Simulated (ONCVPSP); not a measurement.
# Pseudopotential generation for copper: ONCV, PBEsol

Aim: build the potential from the settings below, then test how well it stands in for the atom: other configurations, scattering, ghost states and the plane-wave cutoff that it needs.

Program: ONCVPSP 4.0.1.1 (patched build). Reference atom: PBEsol, scalar-relativistic, spherical and spin-unpolarised. All values are calculated.

## 1. The design

The settings as typed:

| Quantity | Value |
| --- | --- |
| element | copper (Cu, Z = 29) |
| type | optimised norm-conserving Vanderbilt (ONCV) |
| frozen core | [Ne] |
| valence charge | 19 |
| reference configuration | 3s2 3p6 3d10 4s0.5 4p0.5 |
| partial waves | 3s+4s: rc 1.05 bohr, ncon 4, nbas 7, qcut 13.2 1/bohr, 2 projectors; 3p+4p: rc 1.20 bohr, ncon 5, nbas 8, qcut 10.3 1/bohr, 2 projectors; 3d: rc 1.55 bohr, ncon 5, nbas 10, qcut 8.1 1/bohr, 2 projectors, debl 2.5 Ha |
| local potential | polynomial inside 0.75 bohr (lpopt 5, dvloc0 0 Ha) |
| core correction | not asked for |

The nodes and maxima of the atom's own shells, from an earlier all-electron run, set the scale for the radii.

All-electron outer shells of the reference configuration (PBEsol, scalar-relativistic, ld1.x):

| shell | level (eV) | outermost node (bohr) | outermost maximum (bohr) |
| --- | --- | --- | --- |
| 2s | -1062.51 | 0.07 | 0.20 |
| 2p | -917.49 | – | 0.16 |
| 3s | -115.55 | 0.29 | 0.61 |
| 3p | -73.15 | 0.26 | 0.62 |
| 3d | -6.20 | – | 0.60 |
| 4s | -5.41 | 0.89 | 2.24 |
| 4p | -1.23 | 0.97 | 3.43 |

## 2. Generation

Input file Cu.dat:

```
# ATOM AND REFERENCE CONFIGURATION
# atsym  z   nc   nv     iexc    psfile
  Cu 29.00    3    5  -116133      upf
#
#   n    l    f
    1    0    2.00
    2    0    2.00
    2    1    6.00
    3    0    2.00
    3    1    6.00
    3    2   10.00
    4    0    0.50
    4    1    0.50
#
# PSEUDOPOTENTIAL AND OPTIMIZATION
# lmax
    2
#
#   l,   rc,      ep,       ncon, nbas, qcut
    0    1.05    0.00    4    7   13.20
    1    1.20    0.00    5    8   10.30
    2    1.55    0.00    5   10    8.10
#
# LOCAL POTENTIAL
# lloc, lpopt,  rc(5),   dvloc0
    4    5    0.75    0.00
#
# VANDERBILT-KLEINMAN-BYLANDER PROJECTORs
# l, nproj, debl
    0    2    0.60
    1    2    1.50
    2    2    2.50
#
# MODEL CORE CHARGE
# icmod, fcfact, rcfact
    0    0.00    0.00
#
# LOG DERIVATIVE ANALYSIS
# epsh1, epsh2, depsh
   -6.00    5.00    0.04
#
# OUTPUT GRID
# rlmax, drl
    6.00    0.01
#
# TEST CONFIGURATIONS
# ncnf
    4
# nvcnf
#   n    l    f
    5
    3    0    2.00
    3    1    6.00
    3    2   10.00
    4    0    1.00
    4    1    0.00
#
    5
    3    0    2.00
    3    1    6.00
    3    2   10.00
    4    0    0.00
    4    1    0.00
#
    5
    3    0    2.00
    3    1    6.00
    3    2    9.00
    4    0    0.00
    4    1    0.00
#
    5
    3    0    2.00
    3    1    6.00
    3    2    7.00
    4    0    0.00
    4    1    0.00
#
```

On the command line:

```
$ oncvpsp.x < Cu.dat > Cu.out
```

Output in Cu.out (without the consistency checks and plot data):

```text
ONCVPSP  (Optimized Norm-Conservinng Vanderbilt PSeudopotential)
scalar-relativistic version 4.0.1.1, modified

#   n    l    f        energy (Ha)
    1    0    2.00    -3.2501535E+02
    2    0    2.00    -3.9046479E+01
    2    1    6.00    -3.3717193E+01
    3    0    2.00    -4.2463157E+00
    3    1    6.00    -2.6882877E+00
    3    2   10.00    -2.2781062E-01
    4    0    0.50    -1.9884573E-01
    4    1    0.50    -4.5226967E-02

Reference configufation results
  iterations    34
  all-electron total energy (Ha)   -1.65341564D+03

Begin loop to  construct optimized pseudo wave functions
and semi-local pseudopoentials for all angular momenta

Calculating optimized projector #   1

 for l=   0

    Fraction of norm inside rc  0.890900
    Optimizing pswf for qcut=  13.22 a_B^-1,  ecut=  87.36 Ha
    Residual kinetic energy error=  3.61D-07 Ha

    Energy error per electron        Cutoff
         Ha          eV             Ha
         0.01000     0.27211       44.56
         0.00100     0.02721       57.08
         0.00010     0.00272       67.19
         0.00001     0.00027       75.52

Calculating optimized projector #   2

 for l=   0

    Fraction of norm inside rc  0.025111
    Optimizing pswf for qcut=  13.22 a_B^-1,  ecut=  87.36 Ha
    Residual kinetic energy error=  7.99D-08 Ha

    Energy error per electron        Cutoff
         Ha          eV             Ha
         0.01000     0.27211       27.64
         0.00100     0.02721       46.22
         0.00010     0.00272       60.12
         0.00001     0.00027       70.86

Calculating optimized projector #   1

 for l=   1

    Fraction of norm inside rc  0.914104
    Optimizing pswf for qcut=  10.30 a_B^-1,  ecut=  53.01 Ha
    Residual kinetic energy error=  4.02D-05 Ha

    Energy error per electron        Cutoff
         Ha          eV             Ha
         0.01000     0.27211       34.90
         0.00100     0.02721       43.24
         0.00010     0.00272       50.53
         0.00001     0.00027       75.67

Calculating optimized projector #   2

 for l=   1

    Fraction of norm inside rc  0.008785
    Optimizing pswf for qcut=  10.30 a_B^-1,  ecut=  53.01 Ha
    Residual kinetic energy error=  1.15D-06 Ha

    Energy error per electron        Cutoff
         Ha          eV             Ha
         0.01000     0.27211       17.57
         0.00100     0.02721       28.97
         0.00010     0.00272       38.78
         0.00001     0.00027       46.67

   Wellstate for l =  2  n =  5
     eigenvalue =   2.2722
     asymptotic potential =   2.7722
     half-point radius =  3.3362

Calculating optimized projector #   1

 for l=   2

    Fraction of norm inside rc  0.832785
    Optimizing pswf for qcut=   8.10 a_B^-1,  ecut=  32.78 Ha
    Residual kinetic energy error=  4.56D-03 Ha

    Energy error per electron        Cutoff
         Ha          eV             Ha
         0.01000     0.27211       30.43
         0.00100     0.02721       95.54
         0.00010     0.00272      156.22
         0.00001     0.00027      177.11

Calculating optimized projector #   2

 for l=   2

    Fraction of norm inside rc  0.123519
    Optimizing pswf for qcut=   8.10 a_B^-1,  ecut=  32.78 Ha
    Residual kinetic energy error=  9.29D-03 Ha

    Energy error per electron        Cutoff
         Ha          eV             Ha
         0.01000     0.27211       32.70
         0.00100     0.02721       84.96
         0.00010     0.00272      183.50
         0.00001     0.00027      202.68

Construct Vanderbilt / Kleinmman-Bylander projectors

B matrix Hermiticity error, ll=   0
   1   2    4.4761E-04

  Orthonormal projector coefficients  2.5038E+01  3.5456E+00

B matrix Hermiticity error, ll=   1
   1   2    1.4095E-04

  Orthonormal projector coefficients  8.4234E+00  1.1951E+00

B matrix Hermiticity error, ll=   2
   1   2   -2.4416E-04

  Orthonormal projector coefficients -8.0380E+00 -5.2004E+00

Pseudoatom total energy -186.765641

Diagnostic tests using Vanderbilt-Kleinman-Bylander pseudopotentials
  1 or more projectors used as specified by nproj input data

   l    rcore       rmatch      e in        delta e   norm test  slope test

   0   1.0520890   1.0840327  -4.2463157   0.0000015   1.0002308   1.0002318
   0   1.0520890   1.0840327  -0.1988457   0.0000086   1.0000837   1.0000694

   1   1.2000741   1.2365110  -2.6882877   0.0000145   1.0001930   1.0002054
   1   1.2000741   1.2365110  -0.0452270   0.0000028   1.0000967   1.0000738

   2   1.5521055   1.5992308  -0.2278106  -0.0000016   1.0001208   1.0001289
   2   1.5521055   1.5992308   2.2721894   0.0000474   1.0001668   1.0001668

 Testing for bound ghosts
   n   l    E NL Schr. Eq   E Basis Diag.   E Cutoff

   1   0       -4.246314       -4.246294    171.09
   2   0       -0.198837        0.150551    171.09

   2   1       -2.688273       -2.688250    210.96
   3   1       -0.045224        0.335356    210.96

   3   2       -0.227812       -0.225868    230.20

 Testing for highly-localized positive-energy ghosts
       l    <radius>/rc     E Basis Diag.   E Cutoff

Test configuration 0

   n   l     f        eae           eps        diff
   1   0  2.0000 -325.01535113
   2   0  2.0000  -39.04647861
   2   1  6.0000  -33.71719251
   3   0  2.0000   -4.24631569   -4.24631421    1.49D-06
   3   1  6.0000   -2.68828770   -2.68827323    1.45D-05
   3   2 10.0000   -0.22781062   -0.22781222   -1.60D-06
   4   0  0.5000   -0.19884573   -0.19883709    8.64D-06
   4   1  0.5000   -0.04522697   -0.04522421    2.76D-06

    Total energies and differences
      AE_ref= -1.65341564D+03  AE_tst= -1.65341564D+03  dif=  0.00D+00
      PS_ref= -1.86765641D+02  PS_tst= -1.86765641D+02  dif=  1.42D-11
      PSP excitation error= -1.42D-11

Test configuration 1

   n   l     f        eae           eps        diff
   1   0  2.0000 -324.97347039
   2   0  2.0000  -39.00749990
   2   1  6.0000  -33.67798976
   3   0  2.0000   -4.20429104   -4.20442791   -1.37D-04
   3   1  6.0000   -2.64592314   -2.64612284   -2.00D-04
   3   2 10.0000   -0.18594224   -0.18574151    2.01D-04
   4   0  1.0000   -0.16936025   -0.16951917   -1.59D-04

    Total energies and differences
      AE_ref= -1.65341564D+03  AE_tst= -1.65349048D+03  dif= -7.48D-02
      PS_ref= -1.86765641D+02  PS_tst= -1.86840486D+02  dif= -7.48D-02
      PSP excitation error=  9.71D-06

Test configuration 2

   n   l     f        eae           eps        diff
   1   0  2.0000 -325.28907822
   2   0  2.0000  -39.31314948
   2   1  6.0000  -33.98450218
   3   0  2.0000   -4.51954537   -4.51935161    1.94D-04
   3   1  6.0000   -2.96243084   -2.96201933    4.12D-04
   3   2 10.0000   -0.50135177   -0.50183054   -4.79D-04

    Total energies and differences
      AE_ref= -1.65341564D+03  AE_tst= -1.65319260D+03  dif=  2.23D-01
      PS_ref= -1.86765641D+02  PS_tst= -1.86542782D+02  dif=  2.23D-01
      PSP excitation error=  1.83D-04

Test configuration 3

psatom: WARNING lschvkbb convergence error n,l,iter=   3   1   4
ea(ii),et,emin,emax -4.968658E-02 -5.465524E-02 -5.465524E-02 -5.465524E-02
run_config: WARNING for fully non-local PS atom, stg. 1
 WARNING no output for configuration 4

Test configuration 4

psatom: WARNING lschvkbb convergence error n,l,iter=   3   2   3
ea(ii),et,emin,emax -2.278122E-01 -2.505934E-01 -2.505934E-01 -2.505934E-01
run_config: WARNING for fully non-local PS atom, stg. 1
 WARNING no output for configuration 5
```

Run time: 5.7 s. Hardware: 1 thread of Neoverse-N1, shared host.

All-electron and pseudo partial waves u(r) = r·R(r), from the program's wave files:

| r (bohr) | 3s AE | 3s PS | 3d AE | 3d PS |
| --- | --- | --- | --- | --- |
| 0.078 | -0.1370 | 0.1440 | 0.0592 | 0.0046 |
| 0.155 | -0.7040 | 0.3066 | 0.2500 | 0.0338 |
| 0.232 | -0.4264 | 0.4987 | 0.4812 | 0.1039 |
| 0.310 | 0.1737 | 0.7144 | 0.6849 | 0.2217 |
| 0.388 | 0.7228 | 0.9270 | 0.8321 | 0.3828 |
| 0.465 | 1.0884 | 1.1032 | 0.9216 | 0.5704 |
| 0.542 | 1.2747 | 1.2200 | 0.9645 | 0.7625 |
| 0.620 | 1.3219 | 1.2650 | 0.9726 | 0.9319 |
| 0.698 | 1.2746 | 1.2387 | 0.9564 | 1.0522 |
| 0.775 | 1.1749 | 1.1586 | 0.9256 | 1.1134 |
| 0.852 | 1.0499 | 1.0448 | 0.8861 | 1.1191 |
| 0.930 | 0.9160 | 0.9151 | 0.8415 | 1.0744 |
| 1.008 | 0.7860 | 0.7858 | 0.7952 | 0.9891 |
| 1.085 | 0.6676 | 0.6674 | 0.7496 | 0.8822 |
| 1.162 | 0.5617 | 0.5616 | 0.7051 | 0.7764 |
| 1.240 | 0.4680 | 0.4679 | 0.6619 | 0.6894 |
| 1.318 | 0.3876 | 0.3875 | 0.6209 | 0.6275 |
| 1.395 | 0.3202 | 0.3202 | 0.5827 | 0.5834 |
| 1.472 | 0.2636 | 0.2635 | 0.5468 | 0.5468 |
| 1.550 | 0.2157 | 0.2156 | 0.5128 | 0.5127 |
| 1.628 | 0.1759 | 0.1759 | 0.4810 | 0.4809 |
| 1.705 | 0.1436 | 0.1436 | 0.4517 | 0.4516 |
| 1.782 | 0.1170 | 0.1169 | 0.4243 | 0.4243 |
| 1.860 | 0.0949 | 0.0948 | 0.3985 | 0.3984 |
| 1.938 | 0.0768 | 0.0768 | 0.3744 | 0.3743 |
| 2.015 | 0.0623 | 0.0623 | 0.3522 | 0.3521 |

## 3. The configuration tests of the same run

2 tests gave no usable energy difference (3s2 3p6 3d9 4s0 4p0; 3s2 3p6 3d7 4s0 4p0).

The tests as a table, with energies relative to 3s2 3p6 3d10 4s0.5 4p0.5.

```tsv
valence configuration	charge	ΔE all-electron (eV)	error AE − PS (meV)
3s2 3p6 3d10 4s1 4p0	0	-2.036	+0.3
3s2 3p6 3d10 4s0 4p0	+1	6.069	+5.0
```

## 4. Does it scatter like the atom?

Taken from the files of the generation run. The phase is arctan(r·R′/R) of the radial function R, unwrapped, with energies in Ha. A pole is an energy at which the radial function vanishes at the test radius. The pseudo phase is shifted by a multiple of π to meet the all-electron one at the reference energy. Levels narrower than the energy grid can be missing from the poles. The last column is the largest difference on the grid between −0.5 and +0.5 Ha.

| channel | radius (bohr) | reference (Ha) | poles AE | poles PS | window around the reference with phases within 0.05 rad (Ha) | largest difference near zero (rad) |
| --- | --- | --- | --- | --- | --- | --- |
| s | 1.06 | -0.20 | -2.70 | -2.70 | the whole range | 0.000 |
| p | 1.21 | -0.05 | -1.83 | -1.83 | the whole range | 0.000 |
| d | 1.57 | -0.23 | 0.18 | 0.18 | the whole range | 0.000 |

Phases (rad) along the scan:

| E (Ha) | d AE | d PS | p AE | p PS |
| --- | --- | --- | --- | --- |
| -5.96 | 1.350 | 1.350 | 1.140 | 1.140 |
| -5.40 | 1.337 | 1.337 | 1.069 | 1.069 |
| -4.84 | 1.321 | 1.321 | 0.949 | 0.949 |
| -4.28 | 1.302 | 1.301 | 0.706 | 0.706 |
| -3.72 | 1.277 | 1.276 | 0.088 | 0.088 |
| -3.16 | 1.244 | 1.244 | -0.861 | -0.861 |
| -2.60 | 1.199 | 1.198 | -1.324 | -1.324 |
| -2.04 | 1.127 | 1.126 | -1.523 | -1.523 |
| -1.48 | 0.990 | 0.989 | -1.637 | -1.637 |
| -0.92 | 0.591 | 0.590 | -1.720 | -1.720 |
| -0.36 | -0.889 | -0.889 | -1.792 | -1.792 |
| 0.20 | -1.581 | -1.581 | -1.864 | -1.864 |
| 0.76 | -1.836 | -1.836 | -1.946 | -1.946 |
| 1.32 | -2.083 | -2.083 | -2.049 | -2.049 |
| 1.88 | -2.520 | -2.520 | -2.193 | -2.193 |
| 2.44 | -3.350 | -3.350 | -2.411 | -2.411 |
| 3.00 | -4.012 | -4.013 | -2.753 | -2.753 |
| 3.56 | -4.306 | -4.307 | -3.221 | -3.221 |
| 4.12 | -4.454 | -4.455 | -3.672 | -3.673 |
| 4.68 | -4.543 | -4.544 | -3.985 | -3.986 |

## 5. Plane-wave cutoff and ghosts

From the same output: the cutoffs (Ha) at which the residual kinetic energy of the hardest occupied pseudo-wave falls to 1 and 0.1 mHa per electron are 96 Ha and 156 Ha.

The program's own ghost test: no bound ghost flagged; no localised positive-energy state flagged.

Cutoff (Ha) at which the first wave of each channel reaches a given error (Ha per electron):

| error | s | p | d |
| --- | --- | --- | --- |
| 1.0e-02 | 44.6 | 34.9 | 30.4 |
| 3.2e-03 | 51.4 | 39.3 | 35.8 |
| 1.0e-03 | 57.1 | 43.2 | 95.5 |
| 3.2e-04 | 62.7 | 46.8 | 144.1 |
| 1.0e-04 | 67.2 | 50.5 | 156.2 |
| 3.2e-05 | 71.8 | 54.4 | 164.8 |
| 1.0e-05 | 75.5 | 75.7 | 177.1 |

## 6. Results

```
                                                quantity                                                  value
  cutoffs for 1 and 0.1 mHa per electron, occupied waves                                       96 Ha and 156 Ha
                                            bound ghosts                                             none found
                                          GHOST(+) flags                                     none at low energy
                            largest test error (AE − PS)  +5.0 meV, for 3s2 3p6 3d10 4s0 4p0 (2 tests unsolved)
largest phase difference near zero energy, channels read                                              0.000 rad
```

In words: The worst unpolarised test, 3s2 3p6 3d10 4s0 4p0, is off by 5.0 meV on 6.1 eV; by total energies transferability rates as very good where solved. Of the tests 2 gave no usable energy difference, which is a warning in itself. By its cutoff, 96 Ha for the looser tolerance, it is very hard. At the looser tolerance the 3d wave is the slowest; 3s needs 57 Ha. It is free of bound ghosts as far as tested. Near zero energy the phases of the channels with partial waves agree within 0.001 rad. All of this concerns the isolated atom, not yet a solid.
